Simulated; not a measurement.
# PbSe2: how the settings move a single-point run

How sensitive is a single-point run of PbSe2 to its settings? A reference run comes first, then one run with altered input. The cell is built on a prototype (fluorite) and needn't be the phase found in nature.

Computed with an electronic-structure code (reference: DFT, HSE06, plane waves, PAW, unless a step's input says otherwise).

4 further runs of the same task are left out: 4 that didn't finish.

## Step 1: The system as given

It takes space group Fm-3m (No. 225, cubic). The conventional cell has a = 7.073 Å, b = 7.073 Å, c = 7.073 Å, α = 90.00°, β = 90.00°, γ = 90.00°. Around Pb (site symmetry m-3m) lie 8 Se at 3.06 Å. Around Se (site symmetry -43m) lie 4 Pb at 3.06 Å.

Structure file:

```xyz
3
Lattice="0.0000 3.5363 3.5363 3.5363 0.0000 3.5363 3.5363 3.5363 0.0000" Properties=species:S:1:pos:R:3 pbc="T T T"
Pb    0.0000    0.0000    0.0000
Se    1.7682    1.7682    1.7682
Se    5.3045    5.3045    5.3045
```

## Step 2: Baseline

File input.yaml:

```yaml
crystal:
  lattice:
    - [0.0, 3.5363334653, 3.5363334653]
    - [3.5363334653, 0.0, 3.5363334653]
    - [3.5363334653, 3.5363334653, 0.0]
  atoms:
    - { symbol: Pb, position: [0.0, 0.0, 0.0] }
    - { symbol: Se, position: [0.25, 0.25, 0.25] }
    - { symbol: Se, position: [0.75, 0.75, 0.75] }
kpoints:
  mp_grid: { grid: [4, 4, 4] }
hamiltonian:
  xc: hse06
scf:
  occupations: { method: fermi_dirac, width: 0.02 }
  n_extra_bands: 4
output:
  forces: true
  stress: true
  eigenvalues: true
```

On the command line:

```
dft run input.yaml --threads 4 --pin off --max-ram 3686MiB --backend cpu --events-out ev --progress --plain --runs-dir out
```

What it wrote (excerpt; [...] marks lines left out):

```text
Warning: output.stress: scf.convergence.dr2_threshold = 1e-7 eV (the SCF's general default) is looser than the 3e-10 eV advised for a printed stress (1e-10 eV for each atom of the cell: 3). What an SCF threshold leaves in a stress goes as its square root, and in the free energy as the [...]
Warning: output.stress: scf.exx.energy_threshold = 1e-6 eV is looser than the 3e-8 eV advised for a stress under a hybrid functional (1e-8 eV for each atom of the cell: 3). Every SCF of the exchange loop can meet its threshold on dr2 while the loop round them stops early: no threshold on [...]
Warning: RAYON_NUM_THREADS=4 ignored (pool sized by the plan → 4); use --threads N
scf.n_extra_bands = 4 over 23 filled bands (N_el = 46.0): the run solves 27 bands
[...]
Pseudopotentials: kind: paw
Pseudopotential: Pb, paw, valence charge 14, recommended cutoff 420 eV (normal), Pb.paw
Pseudopotential: Se, paw, valence charge 16, recommended cutoff 420 eV (normal), Se.paw
Functional definition: HSE06
[...]
Crystal: 3 atoms, lattice volume = 88.448 Å³
Basis set: ecut = 420 eV, 1759 PW (Γ), exchange–correlation on 72×72×72 points (8 copies of the dense FFT grid, shifted against one another)
Bands: 27, of which v1, the nominal top of the filled ones, is band 23 counted from 1 (22 counted from 0)
Symmetry: 48 space group operations
Space group: Fm-3m (ITA 225), of the structure as read, at distance tolerance 4.5e-5 Å
k-points: 8 of 64
[...]
SCF iter   1: F=—  HF=-22844.188205 eV  |F-HF|=—  |Δ(HF+E_count)|=         —  Δρ=1.85e-3  dr2=1.48e-3  ethr=1.77e-3  ⟨swp⟩=6.0  Hψ=798  notcnv=0
[...]
Frozen-core exchange: fock
[...]
SCF 2 stopped early in 6 iterations: F = -22850.176037 eV  dr2 = 5.91e-6
hybrid outer 1: dexx = +9.451e-3 eV, tail = 9.42e-5 eV
[...]
Frozen-core exchange: fock
[...]
hybrid outer 2: dexx = +5.821e-6 eV, tail = 1.50e-7 eV, Δε = 3.43e-3 eV (about 5.93e-4 eV left of the loop's levels)
[...]
Frozen-core exchange: fock
[...]
SCF iter   2: F=-22850.176245 eV  HF=-22850.176245 eV  |F-HF|=7.28e-12  |Δ(HF+E_count)|=   2.74e-9  Δρ=9.75e-7  dr2=2.29e-9  ethr=6.83e-12  ⟨swp⟩=4.0  Hψ=659  notcnv=0
[...]
hybrid outer 3: dexx = +5.222e-9 eV, tail = 8.49e-9 eV, Δε = 1.39e-4 eV (about 1.91e-4 eV left of the loop's levels), ΔF = 1.39e-17 eV/Å (tail 1.29e-3)
hybrid SCF converged: 3 outer / 15 inner (+9 warm-up), last move |dexx| = 5.22e-9 eV, tail = 8.49e-9 eV
Stability not checked: this state was not tested for a lower state beside it, because the functional holds exact exchange (a hybrid, or Hartree-Fock), whose exchange loop this test does not read (fock_operator; see scf.lower_state_search)
Free energy (F): -22850.176245 eV
Frozen-core exchange: fock
[...]
E sigma→0 (E₀):  -22850.168439 eV
Entropy (-TS):   -0.015612 eV (-5.204 meV/atom)
Fermi energy:    6.766092 eV
[...]
--- Forces (eV/Å), atoms counted from 1 ---
  atom   1  Pb     0.00000000    -0.00000000    -0.00000000
  atom   2  Se     0.00000000    -0.00000000    -0.00000000
  atom   3  Se     0.00000000     0.00000000    -0.00000000
[...]
--- Stress (GPa, compression-positive) ---
       -0.590074      -0.000000      -0.000000
       -0.000000      -0.590074      -0.000000
        0.000000      -0.000000      -0.590074
  P = ⅓ Tr σ = -0.5901 GPa (-5.901 kbar)
--- Band table (eV; the first three rows and the last of 8) ---
  k-point 0: bands = ["-44.4009", "-44.4009", "-44.4009", "-44.4002", "-44.4002", "-44.3999", "-44.3999", "-44.3999", "-44.3972", "-44.3972", "-11.1928", "-11.1928", "-11.1928", "-11.1374", "-11.1374", "-7.9868", "-5.4525", "1.0130", "4.2937", "4.2937", "4.2937", "5.7017", "5.7017", [...]
[...]
```

It took 47 s on 4 threads of an x86-64 CPU, shared host; peak memory 1.2 GiB.

## Step 3: Variant: occupations.method cold, occupations.width 0.2

Edit input.yaml of step 2 so:

```diff
@@ -14,3 +14,3 @@
 scf:
-  occupations: { method: fermi_dirac, width: 0.02 }
+  occupations: { method: cold, width: 0.2 }
   n_extra_bands: 4
```

On the command line:

```
dft run input.yaml --threads 4 --pin off --max-ram 3686MiB --backend cpu --events-out ev --progress --plain --runs-dir out
```

What it wrote (excerpt; [...] marks lines left out):

```text
Warning: output.stress: scf.convergence.dr2_threshold = 1e-7 eV (the SCF's general default) is looser than the 3e-10 eV advised for a printed stress (1e-10 eV for each atom of the cell: 3). What an SCF threshold leaves in a stress goes as its square root, and in the free energy as the [...]
Warning: output.stress: scf.exx.energy_threshold = 1e-6 eV is looser than the 3e-8 eV advised for a stress under a hybrid functional (1e-8 eV for each atom of the cell: 3). Every SCF of the exchange loop can meet its threshold on dr2 while the loop round them stops early: no threshold on [...]
Warning: RAYON_NUM_THREADS=4 ignored (pool sized by the plan → 4); use --threads N
scf.n_extra_bands = 4 over 23 filled bands (N_el = 46.0): the run solves 27 bands
[...]
Pseudopotentials: kind: paw
Pseudopotential: Pb, paw, valence charge 14, recommended cutoff 420 eV (normal), Pb.paw
Pseudopotential: Se, paw, valence charge 16, recommended cutoff 420 eV (normal), Se.paw
Functional definition: HSE06
[...]
Crystal: 3 atoms, lattice volume = 88.448 Å³
Basis set: ecut = 420 eV, 1759 PW (Γ), exchange–correlation on 72×72×72 points (8 copies of the dense FFT grid, shifted against one another)
[...]
Frozen-core exchange: fock
[...]
SCF iter   7: F=-22850.178552 eV  HF=-22850.178552 eV  |F-HF|=1.66e-9  |Δ(HF+E_count)|=   8.74e-9  S|Δr|=    0.00e0  Δρ=1.13e-6  dr2=1.39e-9  ethr=3.22e-11  ⟨swp⟩=4.1  Hψ=613  notcnv=0
[...]
hybrid outer 2: dexx = +1.932e-6 eV, tail = 5.17e-8 eV, Δε = 5.20e-3 eV (about 2.63e-4 eV left of the loop's levels)
hybrid SCF converged: 2 outer / 14 inner (+9 warm-up), last move |dexx| = 1.93e-6 eV, tail = 5.17e-8 eV
Stability not checked: this state was not tested for a lower state beside it, because the functional holds exact exchange (a hybrid, or Hartree-Fock), whose exchange loop this test does not read (fock_operator; see scf.lower_state_search)
Free energy (F): -22850.178552 eV
Frozen-core exchange: fock
[...]
E sigma→0 (E₀):  -22850.175841 eV
Entropy (-TS):   -0.008131 eV (-2.710 meV/atom)
Fermi energy:    6.785256 eV
[...]
--- Forces (eV/Å), atoms counted from 1 ---
  atom   1  Pb    -0.00000000     0.00000000     0.00000000
  atom   2  Se    -0.00000000    -0.00000000    -0.00000000
  atom   3  Se    -0.00000000    -0.00000000     0.00000000
[...]
--- Stress (GPa, compression-positive) ---
       -0.680378      -0.000000      -0.000000
       -0.000000      -0.680378      -0.000000
       -0.000000      -0.000000      -0.680378
  P = ⅓ Tr σ = -0.6804 GPa (-6.804 kbar)
--- Band table (eV; the first three rows and the last of 8) ---
[... band rows left out ...]
[...]
```

It took 39 s on 4 threads of an x86-64 CPU, shared host; peak memory 1.2 GiB.

Changing the smearing moves the energy by -2.5 meV/atom (σ→0 values). Cost: 23 SCF cycles against 24.

## Step 4: Side by side

```
                                              run     ending        energy change  pressure (GPa)  gap (eV)  force (eV/Å)  cycles  time
                                        reference  converged                    0            -0.6      0.00          0.00      24  47 s
1: occupations.method cold, occupations.width 0.2  converged  -2.5 meV/atom (σ→0)            -0.7      0.00          0.00      23  39 s
```

Residual by cycle in the longest SCF loop of each run; runs are numbered as in the table. The quantity is the density residual dr2, in eV.

```
cycle  reference    run 1
    1    0.00148  0.00122
    2     6.6e-4   6.5e-4
    3     8.0e-5   5.8e-5
    4     1.4e-5   1.2e-5
    5     6.1e-6   3.8e-6
    6     1.1e-6   7.7e-7
    7     1.3e-7   8.0e-8
    8     9.1e-9   9.6e-9
    9    4.6e-10  3.1e-10
```

**Reading.** Changing the smearing moves the energy by -2.5 meV/atom (σ→0 values). Cost: 23 SCF cycles against 24.
